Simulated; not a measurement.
# Ta2W3: a closer look at a trial structure, part 2 of 3

This session takes a relaxed cell of Ta2W3 and sets out to compute bands, density of states and charges, tighten the relaxation and test it by its phonons.

DFT PBE, scalar-relativistic, plane waves, PAW.

## Step 5: Relaxing to 0.001 eV/Å, on the response runs' mesh and smearing

Contents of input.yaml:

```yaml
crystal:
  lattice:
    - [-1.6122883, 1.6122883, 8.0978854]
    - [1.6122883, -1.6122883, 8.0978854]
    - [1.6122883, 1.6122883, -8.0978854]
  atoms:
    - { symbol: Ta, position: [0.59969, 0.59969, 0.0] }
    - { symbol: Ta, position: [0.40031, 0.40031, 0.0] }
    - { symbol: W, position: [0.0, 0.0, 0.0] }
    - { symbol: W, position: [0.202884, 0.202884, 0.0] }
    - { symbol: W, position: [0.797116, 0.797116, 0.0] }
basis:
  ecutwfc: 420
kpoints:
  mp_grid: { grid: [16, 16, 16] }
hamiltonian:
  xc: pbe
scf:
  occupations: { method: fermi_dirac, width: 0.15 }
output:
  forces: true
  stress: true
  eigenvalues: true
relax:
  adjacent_minimum: "off"
  f_tol: 0.001
  max_steps: 60
  cell: { stress_tol: 0.01 }
```

Run with:

```console
> dft run input.yaml --threads 1 --pin off --max-ram 3072MiB --backend cpu --events-out ev --progress --plain --runs-dir out
```

The program printed:

```text
Warning: RAYON_NUM_THREADS=1 ignored (pool sized by the plan → 1); use --threads N
basis.fft_grid_basis auto: the FFT boxes are laid along the combinations [[1, 0, 1], [0, 1, 1], [0, 0, 1]] of the cell's own vectors, 3.225, 3.225 and 8.413 Å long. The dense box has 24×24×60 points. Along the cell's own vectors, as sized, it would have 60×60×60, 6.25 times as many. Of the 16 symmetry operations that the crystal satisfies within crystal.symmetry.tolerance (time reversal apart; of a slab, those that keep its plane) the dense box along the cell's own vectors carries 16, and the one as laid loses 12 of those. basis.fft_grid_basis: typed keeps the cell's own vectors: state it where this run's energies or levels are differenced outside the engine with another run's, or held beside a run that keeps those vectors.
band count auto-derived: 42 (N_el = 68.0; filled up to band 34; 41 by the electrons, moments and atoms)
Engine: dft, aarch64-unknown-linux-gnu
Pseudopotentials: kind: paw
Pseudopotential: Ta, paw, valence charge 13, recommended cutoff 420 eV (normal), Ta.paw
Pseudopotential: W, paw, valence charge 14, recommended cutoff 420 eV (normal), W.paw
Functional definition: PBE
  parameter kappa = 0.804
  parameter beta = 0.06672455060314922
  exchange = pbe_x(kappa = kappa, mu = beta*pi^2/3)
  correlation = pbe_c(beta = beta)
Crystal: 5 atoms, lattice volume = 84.201 Å³
Basis set: ecut = 420 eV, 1639 PW (Γ), FFT grids on a1+a3, a2+a3, a3, exchange–correlation on 48×48×120 points (8 copies of the dense FFT grid, shifted against one another)
Bands: 42, of which v1, the nominal top of the filled ones, is band 34 counted from 1 (33 counted from 0)
Symmetry: 16 space group operations
Space group: I4/mmm (ITA 139), of the structure as read, at distance tolerance 4.4e-5 Å
k-points: 349 of 4096
Non-local potential: Ta, projectors of the file, l = 0: 3, l = 1: 2, l = 2: 2, l = 3: 1
Non-local potential: W, projectors of the file, l = 0: 3, l = 1: 2, l = 2: 2, l = 3: 1
PAW form: soft (Blöchl's): semilocal exchange-correlation on the pseudo side does not see the compensation charge
PAW one-centre angular grid: Ta, 590 points (default); XC on 64 Gauss nodes
PAW one-centre angular grid: W, 590 points (default); XC on 64 Gauss nodes
Initial density: superposition of atomic densities (neutral atoms: chi_scale 0, normalization atom), corrected by the library's trained network
Initial wavefunctions: pseudopotential atomic-orbital guess
Functional: x = pbe(κ = 0.804, μ = 0.2195149727645171), c = pbe(β = 0.06672455060314922)
SCF iter   1: F=—  HF=-51019.633541 eV  |F-HF|=—  |Δ(HF+E_count)|=         —  Δρ=4.18e-3  dr2=4.52e-2  ethr=1.77e-3  ⟨swp⟩=4.3  Hψ=53754  notcnv=0
preconditioner: auto → Kerker (q_TF=auto, 2.633 Å⁻¹)  [metal: Δε(μ)=0.010 eV  Ē_g=5.007 eV  σ=0.150 eV  W_gap=0.02  n_scr=22 (ndim 8)  ℏωp=21.4 eV  f_vac=0.000  D(μ)=2.65/eV (n_scr^D=22)]
SCF iter   2: F=—  HF=-51019.629766 eV  |F-HF|=—  |Δ(HF+E_count)|=   3.77e-3  Δρ=2.47e-3  dr2=1.59e-2  ethr=6.65e-5  ⟨swp⟩=1.0  Hψ=17450  notcnv=0
SCF iter   3: F=—  HF=-51019.627805 eV  |F-HF|=—  |Δ(HF+E_count)|=   1.96e-3  Δρ=2.77e-4  dr2=7.61e-5  ethr=2.33e-5  ⟨swp⟩=2.1  Hψ=17197  notcnv=0
SCF iter   4: F=—  HF=-51019.627766 eV  |F-HF|=—  |Δ(HF+E_count)|=   3.91e-5  Δρ=5.68e-5  dr2=5.22e-6  ethr=1.12e-7  ⟨swp⟩=2.2  Hψ=24935  notcnv=0
SCF iter   5: F=—  HF=-51019.627765 eV  |F-HF|=—  |Δ(HF+E_count)|=   8.28e-7  Δρ=1.41e-5  dr2=1.48e-7  ethr=7.68e-9  ⟨swp⟩=2.0  Hψ=18897  notcnv=0
SCF iter   6: F=-51019.627765 eV  HF=-51019.627765 eV  |F-HF|=2.00e-9  |Δ(HF+E_count)|=   2.32e-8  Δρ=2.18e-6  dr2=4.40e-9  ethr=1.47e-10  ⟨swp⟩=6.0  Hψ=52935  notcnv=0
SCF 1 converged in 6 iterations: F = -51019.627765 eV  dr2 = 4.40e-9
relax step   1: F+E_penalty+E_count = -51019.62776495 eV  Δ(F+E_penalty+E_count) = +0.000e0 eV  max|allowed force component| = 5.769e-3 eV/Å  Δτ_max = 0.0000 Å  P = +0.340 GPa  Ω = 84.201 Å³  (6 SCF iters, dr2 threshold 1.00e-7 eV, accepted)
Crystal: 5 atoms, lattice volume = 84.709 Å³
Basis set: ecut = 420 eV, 1655 PW (Γ), FFT grids on a1+a3, a2+a3, a3, exchange–correlation on 48×48×120 points (8 copies of the dense FFT grid, shifted against one another)
Initial density: handed on by an earlier stage of this run
Initial wavefunctions: those handed on with the density
iter 1 solved again at ethr=1.06e-5 eV; its pass at ethr=3.10e-3 eV (dr2=7.18e-3 eV) is discarded
SCF iter   1: F=—  HF=-51019.626630 eV  |F-HF|=—  |Δ(HF+E_count)|=         —  Δρ=1.01e-3  dr2=7.20e-3  ethr=1.06e-5  ⟨swp⟩=1.2  Hψ=54639  notcnv=0
preconditioner: auto → Kerker (q_TF=auto, 2.630 Å⁻¹)  [metal: Δε(μ)=0.009 eV  Ē_g=4.984 eV  σ=0.150 eV  W_gap=0.01  n_scr=22 (ndim 8)  ℏωp=21.3 eV  f_vac=0.000  D(μ)=2.69/eV (n_scr^D=22)]
SCF iter   2: F=—  HF=-51019.626323 eV  |F-HF|=—  |Δ(HF+E_count)|=   3.07e-4  Δρ=5.53e-4  dr2=2.49e-3  ethr=1.06e-5  ⟨swp⟩=1.0  Hψ=14658  notcnv=0
SCF iter   3: F=—  HF=-51019.626152 eV  |F-HF|=—  |Δ(HF+E_count)|=   1.71e-4  Δρ=7.26e-5  dr2=1.74e-5  ethr=3.67e-6  ⟨swp⟩=1.4  Hψ=14867  notcnv=0
SCF iter   4: F=—  HF=-51019.626143 eV  |F-HF|=—  |Δ(HF+E_count)|=   9.32e-6  Δρ=1.83e-5  dr2=4.32e-7  ethr=2.55e-8  ⟨swp⟩=2.0  Hψ=19542  notcnv=0
iter 5 did not close the SCF: its close was put off for the readings that it lacked (scf_convergence_deferred on its scf_iter line)
SCF iter   5: F=-51019.626143 eV  HF=-51019.626143 eV  |F-HF|=1.97e-8  |Δ(HF+E_count)|=   9.31e-8  Δρ=4.93e-6  dr2=3.05e-8  ethr=6.36e-10  ⟨swp⟩=2.0  Hψ=19362  notcnv=0
SCF iter   6: F=-51019.626143 eV  HF=-51019.626143 eV  |F-HF|=2.91e-11  |Δ(HF+E_count)|=   6.45e-9  Δρ=7.35e-7  dr2=3.14e-10  ethr=4.48e-11  ⟨swp⟩=3.0  Hψ=46389  notcnv=0
SCF 2 converged in 6 iterations: F = -51019.626143 eV  dr2 = 3.14e-10
relax step   2: F+E_penalty+E_count = -51019.62614297 eV  Δ(F+E_penalty+E_count) = +1.622e-3 eV  max|allowed force component| = 2.823e-2 eV/Å  Δτ_max = 0.0021 Å  P = -1.171 GPa  Ω = 84.709 Å³  energy of the carried Pulay correction = -2.087e-4 eV  (6 SCF iters, dr2 threshold 3.02e-7 eV, rejected (line search))
Crystal: 5 atoms, lattice volume = 84.316 Å³
iter 1 solved again at ethr=6.93e-6 eV; its pass at ethr=3.10e-3 eV (dr2=4.71e-3 eV) is discarded
SCF iter   1: F=—  HF=-51019.628160 eV  |F-HF|=—  |Δ(HF+E_count)|=         —  Δρ=8.15e-4  dr2=4.71e-3  ethr=6.93e-6  ⟨swp⟩=1.0  Hψ=51810  notcnv=0
preconditioner: auto → Kerker (q_TF=auto, 2.632 Å⁻¹)  [metal: Δε(μ)=0.002 eV  Ē_g=5.009 eV  σ=0.150 eV  W_gap=0.00  n_scr=22 (ndim 8)  ℏωp=21.4 eV  f_vac=0.000  D(μ)=2.67/eV (n_scr^D=22)]
SCF iter   2: F=—  HF=-51019.627960 eV  |F-HF|=—  |Δ(HF+E_count)|=   2.00e-4  Δρ=4.50e-4  dr2=1.65e-3  ethr=6.93e-6  ⟨swp⟩=1.0  Hψ=14658  notcnv=0
SCF iter   3: F=—  HF=-51019.627849 eV  |F-HF|=—  |Δ(HF+E_count)|=   1.11e-4  Δρ=5.99e-5  dr2=1.07e-5  ethr=2.42e-6  ⟨swp⟩=1.4  Hψ=14890  notcnv=0
SCF iter   4: F=—  HF=-51019.627841 eV  |F-HF|=—  |Δ(HF+E_count)|=   7.95e-6  Δρ=1.55e-5  dr2=2.71e-7  ethr=1.58e-8  ⟨swp⟩=2.0  Hψ=19573  notcnv=0
SCF iter   5: F=—  HF=-51019.627841 eV  |F-HF|=—  |Δ(HF+E_count)|=   3.68e-7  Δρ=4.39e-6  dr2=2.54e-8  ethr=3.99e-10  ⟨swp⟩=2.0  Hψ=19261  notcnv=0
SCF iter   6: F=—  HF=-51019.627841 eV  |F-HF|=—  |Δ(HF+E_count)|=   4.87e-9  Δρ=6.11e-7  dr2=3.37e-10  ethr=3.74e-11  ⟨swp⟩=2.0  Hψ=19201  notcnv=0
SCF iter   7: F=—  HF=-51019.627841 eV  |F-HF|=—  |Δ(HF+E_count)|=  5.82e-11  Δρ=1.04e-7  dr2=1.05e-11  ethr=1.00e-12  ⟨swp⟩=2.1  Hψ=18739  notcnv=0
SCF iter   8: F=-51019.627841 eV  HF=-51019.627841 eV  |F-HF|=7.28e-12  |Δ(HF+E_count)|=  7.28e-12  Δρ=1.92e-8  dr2=1.85e-13  ethr=1.00e-12  ⟨swp⟩=5.9  Hψ=59062  notcnv=0
SCF 3 converged in 8 iterations: F = -51019.627841 eV  dr2 = 1.85e-13
relax step   3: F+E_penalty+E_count = -51019.62784054 eV  Δ(F+E_penalty+E_count) = -7.559e-5 eV  max|allowed force component| = 1.737e-3 eV/Å  Δτ_max = 0.0003 Å  P = -0.006 GPa  Ω = 84.316 Å³  energy of the carried Pulay correction = -4.721e-5 eV  (8 SCF iters, accepted)
Crystal: 5 atoms, lattice volume = 84.313 Å³
iter 1 solved again at ethr=2.68e-9 eV; its pass at ethr=3.10e-3 eV (dr2=1.82e-6 eV) is discarded
SCF iter   1: F=—  HF=-51019.627850 eV  |F-HF|=—  |Δ(HF+E_count)|=         —  Δρ=2.17e-5  dr2=2.10e-6  ethr=2.68e-9  ⟨swp⟩=2.0  Hψ=63172  notcnv=0
preconditioner: auto → Kerker (q_TF=auto, 2.632 Å⁻¹)  [metal: Δε(μ)=0.001 eV  Ē_g=5.009 eV  σ=0.150 eV  W_gap=0.00  n_scr=22 (ndim 8)  ℏωp=21.4 eV  f_vac=0.000  D(μ)=2.67/eV (n_scr^D=22)]
SCF iter   2: F=—  HF=-51019.627841 eV  |F-HF|=—  |Δ(HF+E_count)|=   8.79e-6  Δρ=1.20e-5  dr2=6.93e-7  ethr=2.68e-9  ⟨swp⟩=1.0  Hψ=14658  notcnv=0
SCF iter   3: F=—  HF=-51019.627841 eV  |F-HF|=—  |Δ(HF+E_count)|=   4.63e-8  Δρ=1.45e-6  dr2=8.51e-9  ethr=1.02e-9  ⟨swp⟩=1.1  Hψ=14711  notcnv=0
iter 4 did not close the SCF: its close was put off for the readings that it lacked (scf_convergence_deferred on its scf_iter line)
SCF iter   4: F=-51019.627841 eV  HF=-51019.627841 eV  |F-HF|=1.38e-10  |Δ(HF+E_count)|=   1.74e-9  Δρ=3.45e-7  dr2=2.09e-10  ethr=1.25e-11  ⟨swp⟩=2.1  Hψ=17584  notcnv=0
iter 5 did not close the SCF: its close was put off for the readings that it lacked (scf_convergence_deferred on its scf_iter line)
SCF iter   5: F=-51019.627841 eV  HF=-51019.627841 eV  |F-HF|=0.00e0  |Δ(HF+E_count)|=  2.91e-11  Δρ=9.63e-8  dr2=1.09e-11  ethr=1.00e-12  ⟨swp⟩=1.7  Hψ=15740  notcnv=0
SCF iter   6: F=-51019.627841 eV  HF=-51019.627841 eV  |F-HF|=7.28e-12  |Δ(HF+E_count)|=  1.46e-11  Δρ=1.74e-8  dr2=1.84e-13  ethr=1.00e-12  ⟨swp⟩=2.6  Hψ=42219  notcnv=0
SCF 4 converged in 6 iterations: F = -51019.627841 eV  dr2 = 1.84e-13
relax step   4: F+E_penalty+E_count = -51019.62784138 eV  Δ(F+E_penalty+E_count) = -8.452e-7 eV  max|allowed force component| = 8.575e-4 eV/Å  Δτ_max = 0.0001 Å  P = +0.001 GPa  Ω = 84.313 Å³  energy of the carried Pulay correction = -4.631e-5 eV  (6 SCF iters, dr2 threshold 4.23e-10 eV, rejected (line search))
Crystal: 5 atoms, lattice volume = 84.314 Å³
iter 1 solved again at ethr=3.69e-10 eV; its pass at ethr=3.10e-3 eV (dr2=2.51e-7 eV) is discarded
SCF iter   1: F=—  HF=-51019.627850 eV  |F-HF|=—  |Δ(HF+E_count)|=         —  Δρ=1.03e-5  dr2=2.71e-7  ethr=3.69e-10  ⟨swp⟩=2.6  Hψ=63804  notcnv=0
SCF iter   2: F=—  HF=-51019.627842 eV  |F-HF|=—  |Δ(HF+E_count)|=   8.72e-6  Δρ=5.91e-6  dr2=9.00e-8  ethr=3.69e-10  ⟨swp⟩=1.0  Hψ=14658  notcnv=0
SCF iter   3: F=—  HF=-51019.627842 eV  |F-HF|=—  |Δ(HF+E_count)|=   6.17e-9  Δρ=6.59e-7  dr2=8.96e-10  ethr=1.32e-10  ⟨swp⟩=1.2  Hψ=14732  notcnv=0
SCF iter   4: F=—  HF=-51019.627842 eV  |F-HF|=—  |Δ(HF+E_count)|=  2.18e-10  Δρ=1.58e-7  dr2=4.60e-11  ethr=1.32e-12  ⟨swp⟩=2.0  Hψ=18822  notcnv=0
iter 5 did not close the SCF: its close was put off for the readings that it lacked (scf_convergence_deferred on its scf_iter line)
SCF iter   5: F=-51019.627842 eV  HF=-51019.627842 eV  |F-HF|=1.46e-11  |Δ(HF+E_count)|=    0.00e0  Δρ=4.21e-8  dr2=1.24e-12  ethr=1.00e-12  ⟨swp⟩=1.0  Hψ=14658  notcnv=0
iter 6 did not close the SCF: its close was put off for the readings that it lacked (scf_convergence_deferred on its scf_iter line)
SCF iter   6: F=-51019.627842 eV  HF=-51019.627842 eV  |F-HF|=1.46e-11  |Δ(HF+E_count)|=  1.46e-11  Δρ=8.52e-9  dr2=1.42e-13  ethr=1.00e-12  ⟨swp⟩=1.0  Hψ=14658  notcnv=0
iter 7 did not close the SCF: its close was put off for the readings that it lacked (scf_convergence_deferred on its scf_iter line)
SCF iter   7: F=-51019.627842 eV  HF=-51019.627842 eV  |F-HF|=1.46e-11  |Δ(HF+E_count)|=  1.46e-11  Δρ=1.91e-9  dr2=5.02e-15  ethr=1.00e-12  ⟨swp⟩=1.0  Hψ=14658  notcnv=0
iter 8 did not close the SCF: its close was put off for the readings that it lacked (scf_convergence_deferred on its scf_iter line)
SCF iter   8: F=-51019.627842 eV  HF=-51019.627842 eV  |F-HF|=1.46e-11  |Δ(HF+E_count)|=  2.91e-11  Δρ=4.36e-10  dr2=5.82e-16  ethr=1.00e-12  ⟨swp⟩=1.0  Hψ=14658  notcnv=0
SCF iter   9: F=-51019.627842 eV  HF=-51019.627842 eV  |F-HF|=2.18e-11  |Δ(HF+E_count)|=    0.00e0  Δρ=1.09e-10  dr2=8.89e-18  ethr=1.00e-12  ⟨swp⟩=2.3  Hψ=41540  notcnv=0
SCF 5 converged in 9 iterations: F = -51019.627842 eV  dr2 = 8.89e-18
relax step   5: F+E_penalty+E_count = -51019.62784158 eV  Δ(F+E_penalty+E_count) = -1.042e-6 eV  max|allowed force component| = 2.206e-4 eV/Å  Δτ_max = 0.0001 Å  P = +0.000 GPa  Ω = 84.314 Å³  energy of the carried Pulay correction = -4.642e-5 eV  (9 SCF iters, accepted)
Initial wavefunctions: pseudopotential atomic-orbital guess (no wavefunctions were taken with the density)
iter 1 solved again at ethr=3.25e-9 eV; its pass at ethr=3.10e-3 eV (dr2=2.21e-6 eV) is discarded
SCF iter   1: F=—  HF=-51019.627892 eV  |F-HF|=—  |Δ(HF+E_count)|=         —  Δρ=3.92e-5  dr2=2.75e-8  ethr=3.25e-9  ⟨swp⟩=4.1  Hψ=101941  notcnv=0
SCF iter   2: F=—  HF=-51019.627885 eV  |F-HF|=—  |Δ(HF+E_count)|=   7.12e-6  Δρ=1.99e-5  dr2=7.13e-9  ethr=4.05e-11  ⟨swp⟩=2.1  Hψ=18839  notcnv=0
SCF iter   3: F=—  HF=-51019.627885 eV  |F-HF|=—  |Δ(HF+E_count)|=   5.47e-7  Δρ=1.00e-7  dr2=2.11e-12  ethr=1.05e-11  ⟨swp⟩=1.0  Hψ=14658  notcnv=0
iter 4 did not close the SCF: its close was put off for the readings that it lacked (scf_convergence_deferred on its scf_iter line)
SCF iter   4: F=-51019.627885 eV  HF=-51019.627885 eV  |F-HF|=1.46e-11  |Δ(HF+E_count)|=  7.28e-12  Δρ=3.24e-8  dr2=4.49e-13  ethr=1.00e-12  ⟨swp⟩=1.0  Hψ=14672  notcnv=0
iter 5 did not close the SCF: its close was put off for the readings that it lacked (scf_convergence_deferred on its scf_iter line)
SCF iter   5: F=-51019.627885 eV  HF=-51019.627885 eV  |F-HF|=0.00e0  |Δ(HF+E_count)|=  1.46e-11  Δρ=5.82e-9  dr2=2.59e-14  ethr=1.00e-12  ⟨swp⟩=1.0  Hψ=14658  notcnv=0
iter 6 did not close the SCF: its close was put off for the readings that it lacked (scf_convergence_deferred on its scf_iter line)
SCF iter   6: F=-51019.627885 eV  HF=-51019.627885 eV  |F-HF|=7.28e-12  |Δ(HF+E_count)|=    0.00e0  Δρ=1.88e-9  dr2=1.82e-15  ethr=1.00e-12  ⟨swp⟩=1.0  Hψ=14658  notcnv=0
iter 7 did not close the SCF: its close was put off for the readings that it lacked (scf_convergence_deferred on its scf_iter line)
SCF iter   7: F=-51019.627885 eV  HF=-51019.627885 eV  |F-HF|=4.37e-11  |Δ(HF+E_count)|=  2.91e-11  Δρ=6.28e-10  dr2=4.00e-16  ethr=1.00e-12  ⟨swp⟩=1.0  Hψ=14658  notcnv=0
SCF iter   8: F=-51019.627885 eV  HF=-51019.627885 eV  |F-HF|=0.00e0  |Δ(HF+E_count)|=  2.18e-11  Δρ=5.33e-11  dr2=1.51e-18  ethr=1.00e-12  ⟨swp⟩=2.4  Hψ=36168  notcnv=0
SCF 6 converged in 8 iterations: F = -51019.627885 eV  dr2 = 1.51e-18
relax step   6: F+E_penalty+E_count = -51019.62788539 eV  Δ(F+E_penalty+E_count) = -4.381e-5 eV  max|allowed force component| = 2.175e-4 eV/Å  Δτ_max = 0.0000 Å  P = +0.000 GPa  Ω = 84.314 Å³  stress off target by 1.16e-3 GPa  SCF on the basis re-selected at this cell (its energy is not comparable with the rows above)  (8 SCF iters)
basis re-selected at this cell: Δ(F+E_penalty+E_count) = -4.381e-5 eV, ΔP = +0.000 GPa vs the last step (what re-selecting the basis moved, of the pressure what is left beyond the Pulay correction that the steps carried, after the strain that the cell walked since its last selection, with what the two solves' SCF thresholds leave and, on support functions, any second-order correction that the steps lacked; it is no measure of the basis error at this ecutwfc). This SCF's stress stands 1.16e-3 GPa from its target on what of the cell is left free (relax.cell.stress_tol is 1.00e-2 GPa) and its largest allowed force component is 2.17e-4 eV/Å (relax.f_tol is 1.00e-3 eV/Å): within both
SCF converged after 8 iterations
Free energy (F): -51019.627885 eV
Harris-Foulkes:  -51019.627885 eV  (|F-HF|=0.00e0)
Internal energy: -51019.421776 eV  (E = F + TS)
E sigma→0 (E₀):  -51019.524831 eV
Entropy (-TS):   -0.206109 eV (-41.222 meV/atom)
Fermi energy:    20.405572 eV
--- Per-component energies (eV) ---
  E_band       = -474.419301
  E_kinetic    = 2080.300362
  E_local      = -2967.027469  (includes V_loc(G=0)·N_el)
  E_nonlocal   = 32.168507
  E_hartree    = 1052.730300
  E_xc         = -1237.323012
  E_vxc        = -1123.976063  (∫ρ·V_xc dr)
  E_paw        = -42481.041104  (= ΣΔE_a)
  E_vpaw       = -601.345347  (= ΣTr[D̂ρ^β])
  E_aug_tail   = 0.000109  (compensation charges beyond the density's cutoff)
  E_ewald      = -7499.229470
  E_smearing   = -0.206109  (= −TS)
  E_closure    = -0.000000  (closes the sum)
  Σ components = -51019.627885   (vs F -51019.627885, Δ=0.00e0)
--- Forces (eV/Å), atoms counted from 1 ---
  atom   1  Ta     0.00000000     0.00000000    -0.00011360
  atom   2  Ta     0.00000000     0.00000000     0.00011360
  atom   3  W     -0.00000000     0.00000000     0.00000000
  atom   4  W      0.00000000    -0.00000000    -0.00021746
  atom   5  W      0.00000000     0.00000000     0.00021746
  max |Σ_I F_I| component: 2.71e-20 eV/Å
--- Stress (GPa, compression-positive) ---
        0.001160       0.000000       0.000000
        0.000000       0.001160       0.000000
        0.000000       0.000000      -0.000975
  P = ⅓ Tr σ = 0.0004 GPa (0.004 kbar)
--- Band table (eV; the first three rows and the last of 349) ---
  k-point 0: bands = ["-53.0464", "-52.9310", "-52.7403", "-46.7716", "-46.7679", "-17.4618", "-17.4134", "-17.4134", "-17.1122", "-17.0385", "-16.9658", "-16.9658", "-16.9322", "-16.9322", "-13.4209", "-13.2351", "-13.1919", "-13.1919", "-13.1708", "-13.1708", "11.8409", "14.8492", "15.0745", "16.0719", "16.3151", "16.4127", "16.5089", "19.8077", "20.0059", "20.0431", "20.0431", "20.1649", "20.4377", "20.4377", "20.6377", "20.6377", "21.4968", "22.4901", "23.5611", "23.6356", "23.9423", "23.9423"]
  k-point 1: bands = ["-53.0437", "-52.9326", "-52.7397", "-46.7709", "-46.7672", "-17.4684", "-17.4238", "-17.4203", "-17.1086", "-17.0265", "-16.9719", "-16.9695", "-16.9483", "-16.9364", "-13.4124", "-13.2377", "-13.2009", "-13.1943", "-13.1867", "-13.1788", "12.0221", "14.9246", "15.1389", "16.1835", "16.4230", "16.5246", "16.6193", "19.4395", "19.4470", "19.8981", "19.9374", "20.1119", "20.3438", "20.4592", "20.9482", "21.0986", "22.1560", "22.7448", "22.9264", "23.1599", "23.4397", "23.6394"]
  k-point 2: bands = ["-53.0359", "-52.9374", "-52.7381", "-46.7690", "-46.7649", "-17.4866", "-17.4532", "-17.4327", "-17.1025", "-16.9984", "-16.9942", "-16.9905", "-16.9763", "-16.9474", "-13.3913", "-13.2428", "-13.2279", "-13.2264", "-13.2050", "-13.2013", "12.5412", "15.1605", "15.3441", "16.5116", "16.7299", "16.8537", "16.9320", "18.9349", "18.9649", "19.3148", "19.5554", "19.8286", "20.1245", "20.6870", "21.2163", "21.4629", "21.7863", "21.8578", "23.0812", "23.5600", "23.6633", "23.9995"]
  k-point 348: bands = ["-53.0464", "-52.9310", "-52.7403", "-46.7717", "-46.7678", "-17.4667", "-17.4139", "-17.4139", "-17.0793", "-17.0666", "-16.9517", "-16.9517", "-16.9458", "-16.9458", "-13.4021", "-13.2542", "-13.1916", "-13.1916", "-13.1711", "-13.1711", "12.6283", "12.8475", "15.7443", "15.7708", "16.8478", "16.8767", "17.3733", "18.0360", "19.9948", "19.9948", "20.3066", "20.3066", "20.3509", "20.9282", "21.3912", "21.3912", "22.0459", "22.0459", "22.2325", "22.4517", "23.5561", "23.8212"]
--- Relaxed structure (5 steps of the walk, 3 accepted, 1 SCFs on fresh bases) ---
  F+E_penalty+E_count = -51019.62788539 eV   max|allowed force component| = 2.175e-4 eV/Å   (the final SCF, on the basis selected at the relaxed cell)
  cell:  # Å, volume = 84.3138 Å³
    - [-1.6130327492409375, 1.6130327492409375, 8.10125278091573]
    - [1.6130327492409375, -1.6130327492409375, 8.10125278091573]
    - [1.6130327492409375, 1.6130327492409375, -8.10125278091573]
  atoms:
    - { symbol: Ta, position: [0.5997019713087761, 0.5997019713087761, -2.8404568160415437e-36] }
    - { symbol: Ta, position: [0.4002980286912238, 0.4002980286912238, -1.9813238847515128e-36] }
    - { symbol: W, position: [2.0083060927588045e-21, 2.0083060927588045e-21, -2.333070284409631e-38] }
    - { symbol: W, position: [0.2029085486809493, 0.2029085486809493, -5.476027050547356e-37] }
    - { symbol: W, position: [0.7970914513190508, 0.7970914513190508, -3.224296367753987e-36] }
```

Wall time 6.8 min (1 thread of Arm Neoverse V2, shared host); peak memory 1 GiB.

The steps of the relaxation:

| step | energy from step 1 (eV/cell) | largest force component (eV/Å) | pressure (GPa) | volume (Å³) |
| --- | --- | --- | --- | --- |
| 1 | 0.0000 | 0.0058 | 0.34 | 84.20 |
| 2 | 0.0016 | 0.0282 | -1.17 | 84.71 |
| 3 | -0.0001 | 0.0017 | -0.01 | 84.32 |
| 4 | -0.0001 | 0.0009 | 0.00 | 84.31 |
| 5 | -0.0001 | 0.0002 | 0.00 | 84.31 |
| 6 | -0.0001 | 0.0002 | 0.00 | 84.31 |

Step 1 is the start. Step 6 repeats the geometry before it on a plane-wave basis chosen anew for that cell, so its energy need not be comparable with the rows above. Steps 2, 4 were tried and not accepted.

Lengths and angles in the start's conventional setting:

|  | before | after | change |
| --- | --- | --- | --- |
| a (Å) | 3.225 | 3.226 | 0.0 % |
| b (Å) | 3.225 | 3.226 | 0.0 % |
| c (Å) | 16.196 | 16.203 | 0.0 % |
| volume (Å³/atom) | 16.84 | 16.86 | +0.1 % |
| shortest distance (Å) | 2.744 | 2.745 | 0.0 % |
| space group (0.01 Å) | I4/mmm | I4/mmm | same |

Forces and stress were held to the start's 16 operations: a distortion of lower symmetry was not tested.

[end of part 2 of 3]
